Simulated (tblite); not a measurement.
# CH4F2Si (SMILES FC(F)[SiH3]) at GFN2-xTB

Aim: the vertical ionisation energy of CH4F2Si at GFN2-xTB, from 2 runs. 

The calculation is run with tblite 0.8.0.

22 further runs of the same task are left out: 22 set aside as unsound or not needed.

### Step 1. The molecule

CH4F2Si has 8 atoms, charge 0, and is taken as a singlet. As SMILES, `FC(F)[SiH3]`. Geometry: relaxed at GFN2-xTB.

Bond lengths: F1–C2 1.363 Å, C2–F3 1.364 Å, C2–Si4 1.938 Å, C2–H5 1.099 Å, Si4–H6 1.460 Å, Si4–H7 1.458 Å, Si4–H8 1.461 Å. Some angles: F1–C2–F3 106.0°, F1–C2–Si4 110.5°, F3–C2–Si4 110.4°, F1–C2–H5 106.7°, F3–C2–H5 106.6°, Si4–C2–H5 116.1°, C2–Si4–H6 105.5°, C2–Si4–H7 106.5°, C2–Si4–H8 105.3°, H6–Si4–H7 112.9°.

### Step 2. Energy and gradient at GFN2-xTB

File start.xyz:

```xyz
8

F      0.909380    -0.792640     1.458060
C      0.868710     0.009450     0.356270
F      1.724870    -0.549430    -0.546010
Si    -0.927300     0.075620    -0.368320
H      1.307440     0.973390     0.651210
H     -1.750840     0.664920     0.683450
H     -1.298840    -1.299830    -0.677290
H     -0.833410     0.918510    -1.557360
```

File calc.py:

```python
import json
import numpy as np
from tblite.interface import Calculator
from tblite.interface import symbols_to_numbers

symbols = list(map(str, np.loadtxt("start.xyz", skiprows=2, usecols=0, dtype=str, ndmin=1)))
numbers = np.array(symbols_to_numbers(symbols))
positions = np.loadtxt("start.xyz", skiprows=2, usecols=(1, 2, 3), ndmin=2) / 0.52917721

tb = Calculator("GFN2-xTB", numbers, positions, charge=0, uhf=0)
tb.set("accuracy", 0.1)
tb.add("spin-polarization", 1.0)
sp = tb.singlepoint()

print(f"total energy: {sp.get('energy') * 627.5095:.8f} kcal/mol")
eps = np.atleast_2d(sp.get("orbital-energies")) * 27.211386
occ = np.atleast_2d(sp.get("orbital-occupations"))
filled = occ.sum(axis=0) if eps.shape[0] == 1 else occ[0]
homo = np.nonzero(filled > 0.5)[0].max()
print(f"HOMO {eps[0, homo]:.4f} eV")
if homo + 1 < eps.shape[1]:
    print(f"LUMO {eps[0, homo + 1]:.4f} eV, gap {eps[0, homo + 1] - eps[0, homo]:.4f} eV")
mu = sp.get("dipole") * 2.541746
print(f"|mu|: {np.linalg.norm(mu):.4f} D, components " + " ".join(f"{c:.4f}" for c in mu))
q = sp.get("charges")
g = sp.get("gradient")
print("atom     charge      dE/dx        dE/dy        dE/dz   (Eh/bohr)")
for i, s in enumerate(symbols):
    print(f"{s:<2}{i + 1:<3} {q[i]:9.4f} {g[i, 0]:12.7f} {g[i, 1]:12.7f} {g[i, 2]:12.7f}")
print(f"gradient norm {np.linalg.norm(g):.6f} Eh/bohr")
out = {k: np.asarray(sp.get(k)).tolist() for k in ("energy", "gradient", "charges", "dipole", "orbital-energies", "orbital-occupations")}
out.update(symbols=symbols, positions=(positions * 0.529177210903).tolist())
json.dump(out, open("results.json", "w"))
```

Started as:

```console
$ python calc.py
```

Output:

```text
------------------------------------------------------------
  cycle        total energy    energy error   density error
------------------------------------------------------------
      1     -15.23186820294  -1.5302624E+01   1.9238243E-01
      2     -15.36341580433  -1.3154760E-01   1.0900671E-01
      3     -15.36566281013  -2.2470058E-03   4.2722197E-02
      4     -15.36588930909  -2.2649896E-04   1.4197213E-02
      5     -15.36594746920  -5.8160113E-05   4.6445017E-03
      6     -15.36598203241  -3.4563203E-05   1.5794852E-03
      7     -15.36598712146  -5.0890575E-06   3.8403521E-04
      8     -15.36598745473  -3.3326511E-07   1.3931184E-04
      9     -15.36598747716  -2.2428353E-08   3.3168643E-05
     10     -15.36598747881  -1.6495036E-09   8.3384957E-06
     11     -15.36598747890  -9.3791641E-11   1.6844271E-06
------------------------------------------------------------

 total:                                   0.005 sec
total energy: -9642.30311989 kcal/mol
HOMO -11.4356 eV
LUMO -5.9572 eV, gap 5.4784 eV
|mu|: 3.2236 D, components -2.4653 1.9315 -0.7638
atom     charge      dE/dx        dE/dy        dE/dz   (Eh/bohr)
F 1     -0.2491   -0.0000021   -0.0000291   -0.0000309
C 2      0.1793    0.0001777    0.0000315    0.0001534
F 3     -0.2492    0.0000054    0.0000094   -0.0000192
Si4      0.4543   -0.0001420    0.0000522    0.0001834
H 5      0.0348   -0.0000068   -0.0000223   -0.0000606
H 6     -0.0621   -0.0000034   -0.0000322   -0.0001014
H 7     -0.0458   -0.0000244   -0.0000102   -0.0000470
H 8     -0.0621   -0.0000044    0.0000007   -0.0000777
gradient norm 0.000373 Eh/bohr
```

It took 0.17 s on 1 thread of Intel Xeon at 2.70GHz, shared host.

### Step 3. The doublet cation

File geom.xyz:

```xyz
8

F      0.909380    -0.792640     1.458060
C      0.868710     0.009450     0.356270
F      1.724870    -0.549430    -0.546010
Si    -0.927300     0.075620    -0.368320
H      1.307440     0.973390     0.651210
H     -1.750840     0.664920     0.683450
H     -1.298840    -1.299830    -0.677290
H     -0.833410     0.918510    -1.557360
```

File run.py:

```python
"""GFN2-xTB energy and gradient"""
import json
import numpy as np
from tblite.interface import Calculator
from tblite.interface import symbols_to_numbers

symbols = list(map(str, np.loadtxt("geom.xyz", skiprows=2, usecols=0, dtype=str, ndmin=1)))
numbers = np.array(symbols_to_numbers(symbols))
positions = np.loadtxt("geom.xyz", skiprows=2, usecols=(1, 2, 3), ndmin=2) / 0.52917721

calc = Calculator("GFN2-xTB", numbers, positions, charge=1, uhf=1)
calc.set("accuracy", 0.1)
calc.add("spin-polarization", 1.0)
sp = calc.singlepoint()

print(f"Total energy: {sp.get('energy') * 627.5095:.8f} kcal/mol")
eps = np.atleast_2d(sp.get("orbital-energies")) * 27.211386
occ = np.atleast_2d(sp.get("orbital-occupations"))
filled = occ.sum(axis=0) if eps.shape[0] == 1 else occ[0]
homo = np.nonzero(filled > 0.5)[0].max()
print(f"HOMO {eps[0, homo]:.4f} eV")
if homo + 1 < eps.shape[1]:
    print(f"LUMO {eps[0, homo + 1]:.4f} eV, gap {eps[0, homo + 1] - eps[0, homo]:.4f} eV")
mu = sp.get("dipole") * 2.541746
print(f"Dipole moment: {np.linalg.norm(mu):.4f} D, components " + " ".join(f"{c:.4f}" for c in mu))
q = sp.get("charges")
g = sp.get("gradient")
print("atom     charge      dE/dx        dE/dy        dE/dz   (Eh/bohr)")
for i, s in enumerate(symbols):
    print(f"{s:<2}{i + 1:<3} {q[i]:9.4f} {g[i, 0]:12.7f} {g[i, 1]:12.7f} {g[i, 2]:12.7f}")
print(f"gradient norm {np.linalg.norm(g):.6f} Eh/bohr")
out = {k: np.asarray(sp.get(k)).tolist() for k in ("energy", "gradient", "charges", "dipole", "orbital-energies", "orbital-occupations")}
out.update(symbols=symbols, positions=(positions * 0.529177210903).tolist())
json.dump(out, open("results.json", "w"))
```

Started as:

```console
$ python run.py
```

Output:

```text
------------------------------------------------------------
  cycle        total energy    energy error   density error
------------------------------------------------------------
      1     -14.65587509570  -1.4726631E+01   2.0104122E-01
      2     -14.78553072696  -1.2965563E-01   1.4394663E-01
      3     -14.81775257095  -3.2221844E-02   1.3058861E-01
      4     -14.81785622835  -1.0365740E-04   7.3342701E-02
      5     -14.81440656531   3.4496630E-03   6.2310034E-02
      6     -14.81809178298  -3.6852177E-03   3.8330950E-02
      7     -14.82054324486  -2.4514619E-03   1.0468633E-02
      8     -14.82066819579  -1.2495093E-04   1.0249272E-02
      9     -14.82072961320  -6.1417415E-05   5.0280043E-03
     10     -14.82030863946   4.2097374E-04   1.3071974E-02
     11     -14.82070620064  -3.9756118E-04   5.2177359E-03
     12     -14.82077473352  -6.8532881E-05   1.3442624E-03
     13     -14.82077923273  -4.4992033E-06   1.7563975E-04
     14     -14.82077928095  -4.8228680E-08   1.0820744E-04
     15     -14.82077931074  -2.9781118E-08   2.5413519E-05
     16     -14.82077931212  -1.3843398E-09   2.0598058E-05
     17     -14.82077931029   1.8309247E-09   3.1061606E-05
     18     -14.82077931238  -2.0907827E-09   9.7220501E-06
     19     -14.82077931250  -1.2370727E-10   5.1419209E-06
     20     -14.82077931257  -6.5911721E-11   1.4073677E-06
------------------------------------------------------------

 total:                                   0.009 sec
Total energy: -9300.17981604 kcal/mol
HOMO -18.4294 eV
LUMO -12.3380 eV, gap 6.0914 eV
Dipole moment: 2.6268 D, components -1.9910 1.5980 -0.6182
atom     charge      dE/dx        dE/dy        dE/dz   (Eh/bohr)
F 1     -0.0803    0.0088472   -0.0161427    0.0257478
C 2      0.2193   -0.0683221    0.0334639   -0.0236369
F 3     -0.0805    0.0254062   -0.0111163   -0.0151304
Si4      0.5470    0.0386643   -0.0037451    0.0153250
H 5      0.1819    0.0071166   -0.0060416    0.0021129
H 6      0.0641   -0.0023918   -0.0012643   -0.0061667
H 7      0.0835   -0.0034197    0.0070826   -0.0005949
H 8      0.0649   -0.0059007   -0.0022365    0.0023433
gradient norm 0.101659 Eh/bohr
```

Wall time 0.25 s (1 thread of Intel Xeon at 2.70GHz, shared host).

### Step 4. Outcome

At GFN2-xTB:

```
                                             quantity         value
                        singlet CH4F2Si: total energy  -15.36599 Eh
                       singlet CH4F2Si: dipole moment        3.22 D
                         singlet CH4F2Si: HOMO energy     -11.44 eV
                         singlet CH4F2Si: LUMO energy      -5.96 eV
                       singlet CH4F2Si: HOMO–LUMO gap       5.48 eV
            singlet CH4F2Si: largest force on an atom    0.012 eV/Å
                         doublet cation: total energy  -14.82078 Eh
doublet cation: HOMO energy (as the program lists it)     -18.43 eV
doublet cation: LUMO energy (as the program lists it)     -12.34 eV
             doublet cation: largest force on an atom    4.097 eV/Å
   vertical ionisation energy (to the doublet cation)     14.836 eV
```

**Reading.** The vertical ionisation energy comes to 14.84 eV (342 kcal/mol). No empirical shift is applied, and without it xTB methods put this difference several eV too high. Mulliken charges (singlet CH4F2Si) run from -0.25 on F3 to +0.45 on Si4.
